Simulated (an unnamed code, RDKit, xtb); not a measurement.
# C5H10FNO: ranking a sample of isomers, part 2 of 2

A sample of isomers of C5H10FNO is drawn. Aim: find which of them has the lowest free energy at 298.15 K, then its properties. The sample is small against all isomers, and the most stable one of this formula need not be in it.

xtb, the unnamed code and PySCF; isolated molecules.

## (10) c095a at MP2/def2-TZVPP

The input, input.yaml:

```yaml
crystal:
  periodic: [false, false, false]
  atoms:
    - {symbol: C, position_ang: [-0.523923, 0.664444, -1.340531]}
    - {symbol: C, position_ang: [0.119921, 0.640930, 0.031065]}
    - {symbol: C, position_ang: [1.107100, -0.501065, 0.224909]}
    - {symbol: C, position_ang: [1.790567, -0.474828, 1.588196]}
    - {symbol: C, position_ang: [0.839075, -0.828249, 2.730252]}
    - {symbol: F, position_ang: [0.805314, 1.851013, 0.219204]}
    - {symbol: "N", position_ang: [1.308189, -0.537437, 3.977117]}
    - {symbol: O, position_ang: [-0.246198, -1.352099, 2.546743]}
    - {symbol: H, position_ang: [0.244458, 0.722097, -2.127943]}
    - {symbol: H, position_ang: [-1.120639, -0.246870, -1.499730]}
    - {symbol: H, position_ang: [-1.187652, 1.536395, -1.438065]}
    - {symbol: H, position_ang: [-0.654308, 0.591112, 0.814901]}
    - {symbol: H, position_ang: [0.562745, -1.450699, 0.110687]}
    - {symbol: H, position_ang: [1.867784, -0.447819, -0.571512]}
    - {symbol: H, position_ang: [2.236617, 0.517063, 1.766241]}
    - {symbol: H, position_ang: [2.619769, -1.203182, 1.613078]}
    - {symbol: H, position_ang: [2.185675, -0.058353, 4.125326]}
    - {symbol: H, position_ang: [0.723699, -0.754259, 4.775538]}
basis:
  gaussian: {orbitals: def2-TZVPP}
correlation: {method: mp2, frozen_orbitals: {"N": 1, C: 1, F: 1, O: 1, H: 0}}
```

Run with:

```bash
$ dft run input.yaml --threads 4 --pin off --max-ram 7830MiB --events-out events.jsonl --progress --plain --runs-dir runs
```

Output:

```text
Warning: RAYON_NUM_THREADS=4 ignored (pool sized by the plan → 4); use --threads N
Functional definition: HF
  name "HF"
  exchange = exact_x
  correlation = 0
2333 factors; integrals over basis functions are off by at most 1.0e-3 eV
mean field evaluation 1: about -11533.8831 eV, gradient 5.3e1 eV
mean field evaluation 2: about -11534.2529 eV, gradient 5.3e1 eV
mean field evaluation 4: about -11540.6454 eV, gradient 7.0e0 eV
mean field evaluation 8: about -11540.7852 eV, gradient 5.2e-1 eV
mean field evaluation 16: about -11540.7869 eV, gradient 2.5e-6 eV
mean field -11540.78687012 eV, -424.1160948506 hartree, gradient 2.5e-6 eV, S^2 0.000000; 0 other end points of the search recorded, 0 dependent functions left out
8 core orbitals not correlated: weight in the atoms' cores, before any rotation towards them, 1.000 or more for the frozen orbitals, at most 0.000 for the correlated occupied ones
reference -11540.78687012 eV, -424.1160948506 hartree; 24, 24 occupied and 356, 356 virtual orbitals, 2333 factors
second order -41.74055773 eV of doubles, -0.00000000 eV of singles
Total energy: -11582.52742785 eV, -425.6500320545 hartree
```

Run time: 11 s. Hardware: 4 threads of Arm Neoverse V2, shared host; peak memory 1.6 GiB.

## (11) c399a at CCSD(T)/def2-SVP

The input, input.yaml:

```yaml
crystal:
  periodic: [false, false, false]
  atoms:
    - {symbol: C, position_ang: [-0.116279, -0.840765, 4.146913]}
    - {symbol: C, position_ang: [-0.046467, -0.630852, 1.698081]}
    - {symbol: C, position_ang: [0.724950, -1.032744, 0.426627]}
    - {symbol: C, position_ang: [1.268067, 0.213499, -0.255418]}
    - {symbol: C, position_ang: [-0.173114, -1.870244, -0.470790]}
    - {symbol: F, position_ang: [1.827296, -1.833423, 0.795711]}
    - {symbol: "N", position_ang: [0.470041, -1.112580, 2.854091]}
    - {symbol: O, position_ang: [-1.042776, 0.069594, 1.612581]}
    - {symbol: H, position_ang: [0.583558, -0.294674, 4.801678]}
    - {symbol: H, position_ang: [-1.007683, -0.220177, 3.985906]}
    - {symbol: H, position_ang: [-0.417035, -1.771189, 4.656999]}
    - {symbol: H, position_ang: [1.304668, -1.681491, 2.778511]}
    - {symbol: H, position_ang: [0.439230, 0.896656, -0.485124]}
    - {symbol: H, position_ang: [1.790023, -0.058427, -1.184876]}
    - {symbol: H, position_ang: [1.974844, 0.730379, 0.410957]}
    - {symbol: H, position_ang: [-1.081315, -1.302269, -0.713751]}
    - {symbol: H, position_ang: [-0.465814, -2.796080, 0.046823]}
    - {symbol: H, position_ang: [0.355911, -2.133930, -1.398626]}
basis:
  gaussian:
    orbitals: def2-SVP
correlation:
  method: ccsd_t
  frozen_orbitals: {"N": 1, C: 1, F: 1, O: 1, H: 0}
```

Run with:

```bash
$ dft run input.yaml --threads 4 --pin off --max-ram 7830MiB --events-out events.jsonl --progress --plain --runs-dir runs
```

Output, cut to the lines that bear on the results:

```text
Warning: RAYON_NUM_THREADS=4 ignored (pool sized by the plan → 4); use --threads N
Functional definition: HF
  name "HF"
[...]
1649 factors; integrals over basis functions are off by at most 1.4e-3 eV
[...]
mean field -11527.25505971 eV, -423.6188099901 hartree, gradient 7.5e-7 eV, S^2 0.000000; 0 other end points of the search recorded, 0 dependent functions left out
8 core orbitals not correlated: weight in the atoms' cores, before any rotation towards them, 1.000 or more for the frozen orbitals, at most 0.000 for the correlated occupied ones
reference -11527.25505971 eV, -423.6188099901 hartree; 24, 24 occupied and 130, 130 virtual orbitals, 1649 factors
second order -33.44595820 eV of doubles, -0.00000000 eV of singles
cycle   1  -34.18078255 eV  change   -7.3e-1 eV  update   1.4e-1
[...]
cycle   9  -35.25497769 eV  change   -2.0e-5 eV  update   2.7e-5
perturbative correction -1.06461922 eV, -0.0391240348 hartree
Total energy: -11563.57465661 eV, -424.9535305582 hartree
```

Wall time 61 s (4 threads of Arm Neoverse V2, shared host); peak memory 2 GiB.

## (12) Putting it together

Energies in kcal/mol from c095a; G adds the thermal terms to the CCSD(T)/def2-SVP + MP2/def2-TZVPP - MP2/def2-SVP energy. The columns left of the relaxed level are at the tight-binding geometries.

```tsv
label	SMILES	spin	GFN2-xTB	HF/STO-3G	r2SCAN-D4/def2-SVP	B3LYP-D3(BJ)/def2-SVP	HF/def2-SVP	MP2/def2-SVP	CCSD(T)/def2-SVP + MP2/def2-TZVPP - MP2/def2-SVP	G	share at equilibrium	T1
c095a	C[C@H](F)CCC(N)=O	singlet	0.0	0.0	0.0	0.0	0.0	0.0	0.0	0.0	95.1 %	0.012
c399a	CNC(=O)C(C)(C)F	singlet	-3.3	-0.9	-0.1	0.2	2.3	0.4	2.3	1.8	4.2 %	0.013
c621b	C[C@H](CCF)C(N)=O	singlet	1.7	4.0	3.7	2.8	4.8	1.9	3.0	3.3	0.4 %	0.013
c525c	CC(=O)NC[C@H](C)F	singlet	-2.7	-1.1	3.4	2.9	3.5	4.1	4.1	3.3	0.3 %	0.013
c176c	CNC(=O)C[C@H](C)F	singlet	-1.9	0.7	4.3	3.3	5.7	4.7	6.1	6.1	< 0.1 %	0.013
```

Lowest found: c095a, `C[C@H](F)CCC(N)=O`, a singlet. Some bond lengths: C1–C2 1.515 Å, C2–C3 1.522 Å, C3–C4 1.525 Å, C4–C5 1.528 Å, C2–F6 1.403 Å, C5–N7 1.364 Å, C5–O8 1.219 Å, C1–H9 1.102 Å, C1–H10 1.101 Å, C1–H11 1.100 Å, C2–H12 1.103 Å, C3–H13 1.101 Å, C3–H14 1.103 Å, C4–H15 1.102 Å, C4–H16 1.104 Å, N7–H17 1.011 Å. Some angles: C1–C2–C3 113.7°, C1–C2–F6 108.4°, C3–C2–F6 108.2°, C2–C3–C4 113.1°, C3–C4–C5 112.6°, C4–C5–N7 114.8°, C4–C5–O8 122.8°, N7–C5–O8 122.4°, C1–C2–H12 110.2°, C3–C2–H12 109.3°.

```xyz
18

C    -0.5239    0.6644   -1.3405
C     0.1199    0.6409    0.0311
C     1.1071   -0.5011    0.2249
C     1.7906   -0.4748    1.5882
C     0.8391   -0.8282    2.7303
F     0.8053    1.8510    0.2192
N     1.3082   -0.5374    3.9771
O    -0.2462   -1.3521    2.5467
H     0.2445    0.7221   -2.1279
H    -1.1206   -0.2469   -1.4997
H    -1.1877    1.5364   -1.4381
H    -0.6543    0.5911    0.8149
H     0.5627   -1.4507    0.1107
H     1.8678   -0.4478   -0.5715
H     2.2366    0.5171    1.7662
H     2.6198   -1.2032    1.6131
H     2.1857   -0.0584    4.1253
H     0.7237   -0.7543    4.7755
```

## (13) Summary of results

This closing draws on all 2 parts.

| quantity | value |
| --- | --- |
| lowest structure found | C[C@H](F)CCC(N)=O, singlet |
| next finalist | CNC(=O)C(C)(C)F, singlet, 1.8 kcal/mol higher in G |
| share at equilibrium, among the finalists | 95.1 % |
| funnel | 53 starts, 49 minima at GFN2-xTB, 18 screening runs, 6 relaxed, 5 ranked |

**Reading.** `C[C@H](F)CCC(N)=O` comes out lowest. The margin, 1.8 kcal/mol, is modest. B3LYP-D3(BJ)/def2-SVP, HF/def2-SVP and MP2/def2-SVP already put its bonding pattern lowest among the structures in one piece; GFN2-xTB and r2SCAN-D4/def2-SVP favour the singlet CNC(=O)C(C)(C)F; HF/STO-3G favours the singlet CC(=O)NC[C@H](C)F (c525a, not a finalist). 17 minima inside the window were never screened. Lowest found is not proven lowest: the search is finite, and each finalist counts with one conformer. Patterns outside the rules of the enumeration were met only by chance.
